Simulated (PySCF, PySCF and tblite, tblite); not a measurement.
# AlMe2(k2-BH4) (C₂H₁₀AlB): a path driven as a shift of bonds, and NMR exchange, part 2 of 2

PySCF and tblite. Atoms count from 0.

### Step 10. Shieldings, saddle of leg 1: PBE0/pcSseg-1

The job: settings as JSON, then the geometry in Å.

```
{"job": {"kind": "nmr", "xc": "PBE0", "basis": "pcSseg-1", "pop": false}, "charge": 0, "multiplicity": 1}
Al     0.102697    -0.019620     0.070603
C     -0.331236    -0.601650     1.924829
H      0.508555    -1.097258     2.422805
H     -1.169869    -1.306673     1.961962
H     -0.623306     0.244436     2.558661
C      1.592452    -0.889144    -0.924289
H      1.242309    -1.651823    -1.629553
H      2.310653    -1.387054    -0.264659
H      2.158665    -0.165651    -1.523271
B     -1.216792     1.394692    -0.960837
H     -1.928083     0.782729    -0.181570
H     -1.676707     2.392697    -1.373848
H     -0.823588     0.616726    -1.814421
H     -0.145749     1.687595    -0.266412
```

Output:

```text
coarse grid: 11088 points
cycle   1  E = -349.1256555510  dE = -1.206e-01  |g| = 5.277e-01  |ddm| = 3.003e+00
cycle   2  E = -349.1173834572  dE =  8.272e-03  |g| = 5.605e-01  |ddm| = 9.495e-01
cycle   3  E = -349.2043439337  dE = -8.696e-02  |g| = 3.443e-02  |ddm| = 4.926e-01
cycle   4  E = -349.2046711618  dE = -3.272e-04  |g| = 1.371e-02  |ddm| = 4.598e-02
cycle   5  E = -349.2047340842  dE = -6.292e-05  |g| = 8.497e-04  |ddm| = 1.443e-02
cycle   6  E = -349.2047343066  dE = -2.224e-07  |g| = 2.103e-04  |ddm| = 1.458e-03
final grid: 99240 points
cycle   7  E = -349.2272109465  dE = -2.079e-05  |g| = 6.644e-03  |ddm| = 1.766e-02
cycle   8  E = -349.2272084769  dE =  2.470e-06  |g| = 7.398e-03  |ddm| = 1.104e-02
cycle   9  E = -349.2272227301  dE = -1.425e-05  |g| = 4.514e-04  |ddm| = 5.794e-03
cycle  10  E = -349.2272227890  dE = -5.886e-08  |g| = 7.850e-05  |ddm| = 4.931e-04
cycle  11  E = -349.2272227910  dE = -1.976e-09  |g| = 2.246e-05  |ddm| = 9.592e-05
cycle  12  E = -349.2272227911  dE = -1.353e-10  |g| = 2.962e-06  |ddm| = 3.023e-05
converged SCF energy = -349.2272227911

GIAO shielding tensors (ppm)
atom      isotropic    diamagn.    paramagn.     s11        s22        s33       span
  0 Al     357.506     797.367    -439.861    240.532    358.778    473.209    232.677
  1 C      189.207     252.383     -63.176    178.713    189.903    199.003     20.291
  2 H       31.709      30.396       1.313     27.270     29.209     38.649     11.379
  3 H       31.530      30.258       1.272     27.824     28.537     38.229     10.406
  4 H       31.643      30.179       1.464     27.357     28.940     38.631     11.274
  5 C      189.249     252.384     -63.135    178.886    189.906    198.954     20.068
  6 H       31.537      30.260       1.277     27.810     28.548     38.252     10.442
  7 H       31.709      30.400       1.309     27.263     29.221     38.644     11.381
  8 H       31.640      30.170       1.470     27.373     28.924     38.623     11.250
  9 B      139.729     199.869     -60.140    123.140    131.592    164.455     41.314
 10 H       30.148      31.805      -1.657     27.136     30.215     33.094      5.958
 11 H       28.892      29.581      -0.689     26.490     27.573     32.614      6.124
 12 H       30.150      31.810      -1.661     27.137     30.219     33.093      5.956
 13 H       32.678      33.108      -0.430     30.957     31.711     35.366      4.408
```

Wall time 17 s (1 thread of Arm Neoverse V1, shared host); peak memory 0.58 GiB.

In short: HOMO -7.89 eV, LUMO -0.79 eV; dipole 1.68 D.

The fields below are evaluated on a grid from the run's orbitals.

Frontier orbitals at PBE0/pcSseg-1, with the share of their density that lies nearest to each atom:

| orbital | energy (eV) | lies on |
| --- | --- | --- |
| HOMO | -7.89 | C1, C5 about 25 % each; Al0 14 % |
| LUMO | -0.79 | Al0 40 %; H13 16 % |

ELF in a plane through or near 7 of the atoms.

Ten even steps from '0' (0.00) to '9' (1.00):
```
0000000000000000000000000000
0000000000000000000000000000
0000000000000000000000000000
0000000000000123200000000000
0000000000000467631100000000
0000000000000478755662000000
0000000146300255529998000000
0000132268721688469998000000
0002898657731138976883000000
0006999911450783231000000000
0006999920450772230000000000
0001798568731238966872000000
0000122268721688469997000000
0000000146300355439997000000
0000000000000578755762000000
0000000000000578631110000000
0000000000000133200000000000
0000000000000000000000000000
0000000000000000000000000000
0000000000000000000000000000
```
The map spans 11.6 Å across and 10.2 Å up, centred on the molecule. Atoms in the plane (x, y in Å): Al0 (0.1, 0.0), C1 (1.1, -1.7), H2 (2.1, -1.6), C5 (1.1, 1.7), H7 (2.2, 1.6), B9 (-2.1, 0.0), H11 (-3.2, 0.0).

On the surface of density 0.002 e/bohr³ the electrostatic potential runs from -0.64 to 2.54 V.

### Step 11. Shieldings, end: PBE0/pcSseg-1

The job: settings as JSON, then the geometry in Å.

```
{"job": {"kind": "nmr", "xc": "PBE0", "basis": "pcSseg-1", "pop": false}, "charge": 0, "multiplicity": 1}
Al     0.055532    -0.100927     0.106916
C     -0.331980    -0.483639     2.017255
H      0.525801    -0.302304     2.675512
H     -0.629473    -1.523221     2.198375
H     -1.149346     0.142080     2.397338
C      1.445978    -1.041190    -0.951290
H      1.034778    -1.552262    -1.829813
H      1.971033    -1.804064    -0.364609
H      2.214903    -0.361321    -1.336750
B     -1.050950     1.450581    -1.056082
H     -1.450867     0.257510    -0.781571
H     -1.919199     2.206601    -0.818545
H     -0.582895     1.428325    -2.142700
H     -0.088885     1.647312    -0.223293
```

Output:

```text
coarse grid: 11088 points
cycle   1  E = -349.1387969540  dE = -1.305e-01  |g| = 5.188e-01  |ddm| = 3.009e+00
cycle   2  E = -349.1296884264  dE =  9.109e-03  |g| = 5.554e-01  |ddm| = 9.248e-01
cycle   3  E = -349.2147930859  dE = -8.510e-02  |g| = 3.387e-02  |ddm| = 4.786e-01
cycle   4  E = -349.2151139254  dE = -3.208e-04  |g| = 1.389e-02  |ddm| = 4.563e-02
cycle   5  E = -349.2151786454  dE = -6.472e-05  |g| = 9.822e-04  |ddm| = 1.453e-02
cycle   6  E = -349.2151789500  dE = -3.046e-07  |g| = 1.696e-04  |ddm| = 1.560e-03
final grid: 99240 points
cycle   7  E = -349.2378522316  dE = -1.963e-05  |g| = 6.675e-03  |ddm| = 1.987e-02
cycle   8  E = -349.2378494713  dE =  2.760e-06  |g| = 7.508e-03  |ddm| = 1.122e-02
cycle   9  E = -349.2378641439  dE = -1.467e-05  |g| = 4.300e-04  |ddm| = 5.768e-03
cycle  10  E = -349.2378641963  dE = -5.238e-08  |g| = 7.950e-05  |ddm| = 4.538e-04
cycle  11  E = -349.2378641983  dE = -2.018e-09  |g| = 2.340e-05  |ddm| = 1.028e-04
cycle  12  E = -349.2378641985  dE = -1.365e-10  |g| = 2.812e-06  |ddm| = 2.992e-05
converged SCF energy = -349.2378641985

GIAO shielding tensors (ppm)
atom      isotropic    diamagn.    paramagn.     s11        s22        s33       span
  0 Al     345.258     798.239    -452.981    251.297    349.229    435.248    183.951
  1 C      194.014     252.305     -58.291    186.295    195.626    200.121     13.826
  2 H       31.669      30.095       1.574     27.585     28.561     38.862     11.276
  3 H       31.666      30.091       1.575     27.563     28.579     38.856     11.294
  4 H       31.606      30.211       1.395     26.865     29.044     38.910     12.045
  5 C      195.839     252.136     -56.297    192.169    196.112    199.236      7.067
  6 H       31.617      30.207       1.410     27.237     28.691     38.923     11.686
  7 H       31.792      30.276       1.516     27.173     29.148     39.056     11.882
  8 H       31.619      30.207       1.411     27.255     28.678     38.923     11.668
  9 B      127.268     198.680     -71.413    117.459    124.420    139.923     22.465
 10 H       32.020      33.545      -1.525     30.142     30.924     34.994      4.852
 11 H       28.973      29.934      -0.961     27.087     27.545     32.287      5.200
 12 H       29.478      30.858      -1.381     27.328     28.606     32.499      5.171
 13 H       32.024      33.567      -1.544     30.150     30.926     34.995      4.845
```

Wall time 7.9 s (1 thread of Arm Neoverse V1, shared host); peak memory 0.58 GiB.

This run: HOMO -8.10 eV, LUMO -0.59 eV; dipole 1.80 D.

### Step 12. The path in numbers

The job: settings as JSON, then the geometry in Å.

```
{"job": {"charge": 0, "mult": 1, "kind": "path", "motion": "shift", "what": "exchange of bridging and terminal hydrogen", "atoms": [12, 10, 9, 0], "drives": [{"terms": [["d", [12, 0], 1], ["d", [10, 0], -1]], "neg": true, "n": 14}], "study": "path", "level": {"kind": "nmr", "xc": "PBE0", "basis": "pcSseg-1"}, "fields": [90, 600, 900], "first": 5, "seed": 672, "refine": {"xc": "PBE0", "basis": "def2-SVP"}}, "charge": 0, "multiplicity": 1}
Al     0.122050    -0.106909     0.025822
C     -0.370702    -0.675307     1.862903
H      0.315417    -1.422672     2.277553
H     -1.374187    -1.114076     1.910042
H     -0.381087     0.163104     2.569414
C      1.705551    -0.790080    -0.962362
H      1.430707    -1.441445    -1.801101
H      2.383197    -1.374810    -0.329631
H      2.306591     0.016612    -1.399968
B     -1.306611     1.389013    -0.827788
H     -2.138640     1.576069    -0.008687
H     -1.366296     1.964506    -1.851107
H     -1.272400     0.123338    -1.064337
H     -0.163870     1.627683    -0.283036
```

Output:

```text
stationary points (kcal/mol above the start)
  n  kind          group   xTB      DFT    lowest mode
  0  minimum      C1       0.00     0.00     -39.6
  1  saddle       Cs       2.16     6.42    -210.4
  2  minimum      Cs      -0.09    -0.24      37.2

GFN2-xTB energies: T/K, barrier G, reaction G (kcal/mol), k forward, k back (1/s)
 150.00     2.24    -0.08   1.73e+09   2.65e+09
 200.00     2.34    -0.08   1.16e+10    1.9e+10
 250.00     2.45    -0.08   3.77e+10   6.41e+10
 298.15     2.56    -0.08   8.27e+10   1.44e+11
 350.00     2.68    -0.09   1.54e+11   2.71e+11
 400.00     2.81    -0.09   2.44e+11   4.32e+11
 500.00     3.07    -0.11   4.74e+11    8.5e+11

PBE0/pcSseg-1 + D3(BJ) energies: T/K, barrier G, reaction G (kcal/mol), k forward, k back (1/s)
 150.00     6.49    -0.23   1.08e+03        997
 200.00     6.60    -0.23   2.58e+05   2.89e+05
 250.00     6.71    -0.23   7.16e+06   8.97e+06
 298.15     6.82    -0.24   6.26e+07   8.42e+07
 350.00     6.94    -0.24   3.38e+08   4.78e+08
 400.00     7.07    -0.25   1.15e+09   1.69e+09
 500.00     7.33    -0.26   6.53e+09   1.01e+10
```

Barriers by level (kcal/mol; entropies in cal/(mol K)). Zero-point and thermal terms come from xTB in every row. ΔG‡ leaves symmetry out; the rate counts one path; effective ΔG‡, where given, is the barrier that would give that rate by Eyring's equation alone:

| level | ΔE‡ | with zero-point | ΔH‡ | ΔS‡ | ΔG‡ (298 K) | ΔE of reaction | k at 298 K (1/s) | effective ΔG‡ |
| --- | --- | --- | --- | --- | --- | --- | --- | --- |
| GFN2-xTB | 2.16 | 2.01 | 1.51 | -3.5 | 2.56 | -0.09 | 8.3e+10 | 2.56 |
| PBE0/pcSseg-1 + D3(BJ) | 6.42 | 6.26 | 5.77 | -3.5 | 6.82 | -0.24 | 6.3e+07 | 6.82 |

Sites that the driver pairs across this motion, and where their lines would merge (no couplings; faster rotations or exchange between molecules can average them sooner):

| nucleus | sites: shielding (ppm) | proton frequency (MHz) | spread (Hz) | coalescence (K) | lines at 298 K |
| --- | --- | --- | --- | --- | --- |
| ¹H | H10: 29.47; H13: 32.06; H10, H13 (end): 32.02 | 900 | 2326 | 161 | 1 |
| ¹H | H12: 32.05; H12 (end): 29.48 | 900 | 2314 | 161 | – |
| ¹³C | C1: 195.5; C1 (end): 194.0 | 900 | 328 | 147 | – |
| ¹³C | C5: 194.9; C5 (end): 195.8 | 900 | 205 | 144 | – |
| ²⁷Al | Al0: 344.7; Al0 (end): 345.3 | 900 | 132 | 141 | – |
| ¹H | H11: 29.06; H11 (end): 28.97 | 900 | 78 | 138 | – |
| ¹H | H6, H7, H8: 31.62; H6, H7, H8 (end): 31.68 | 900 | 48 | 135 | – |

Rows that set an atom against itself at the end compare its shielding in the two forms.

Lines of quadrupolar nuclei are broad, so their coalescence could hardly be seen.

### Step 13. Results

The summary covers parts 1 to 2.

| quantity | value |
| --- | --- |
| barrier (PBE0/pcSseg-1 + D3(BJ)) | ΔE‡ 6.4, ΔG‡(298 K) 6.8 kcal/mol |
| barrier (GFN2-xTB) | ΔE‡ 2.2 kcal/mol |
| rate at 298 K | 6.3e+07 s⁻¹ |
| end of the path | -0.2 kcal/mol from the start |
| coalescence of ¹H H10 | 161 K at 900 MHz |
| stages that failed or stayed incomplete | 1 |

What this shows: DFT puts the top 6.4 kcal/mol above the start (xTB: 2.2); the rate from the DFT barrier is 6.3e+07 s⁻¹ at 298 K. An error of 1.4 kcal/mol changes that rate tenfold. The ¹H lines of H10 and its partners, 2326 Hz apart at 900 MHz, merge at 161 K, so by this path alone the exchange at 298 K is fast for them; other paths were not followed. A minimum keeps an imaginary mode. The DFT refinement failed, so xTB geometries stand.
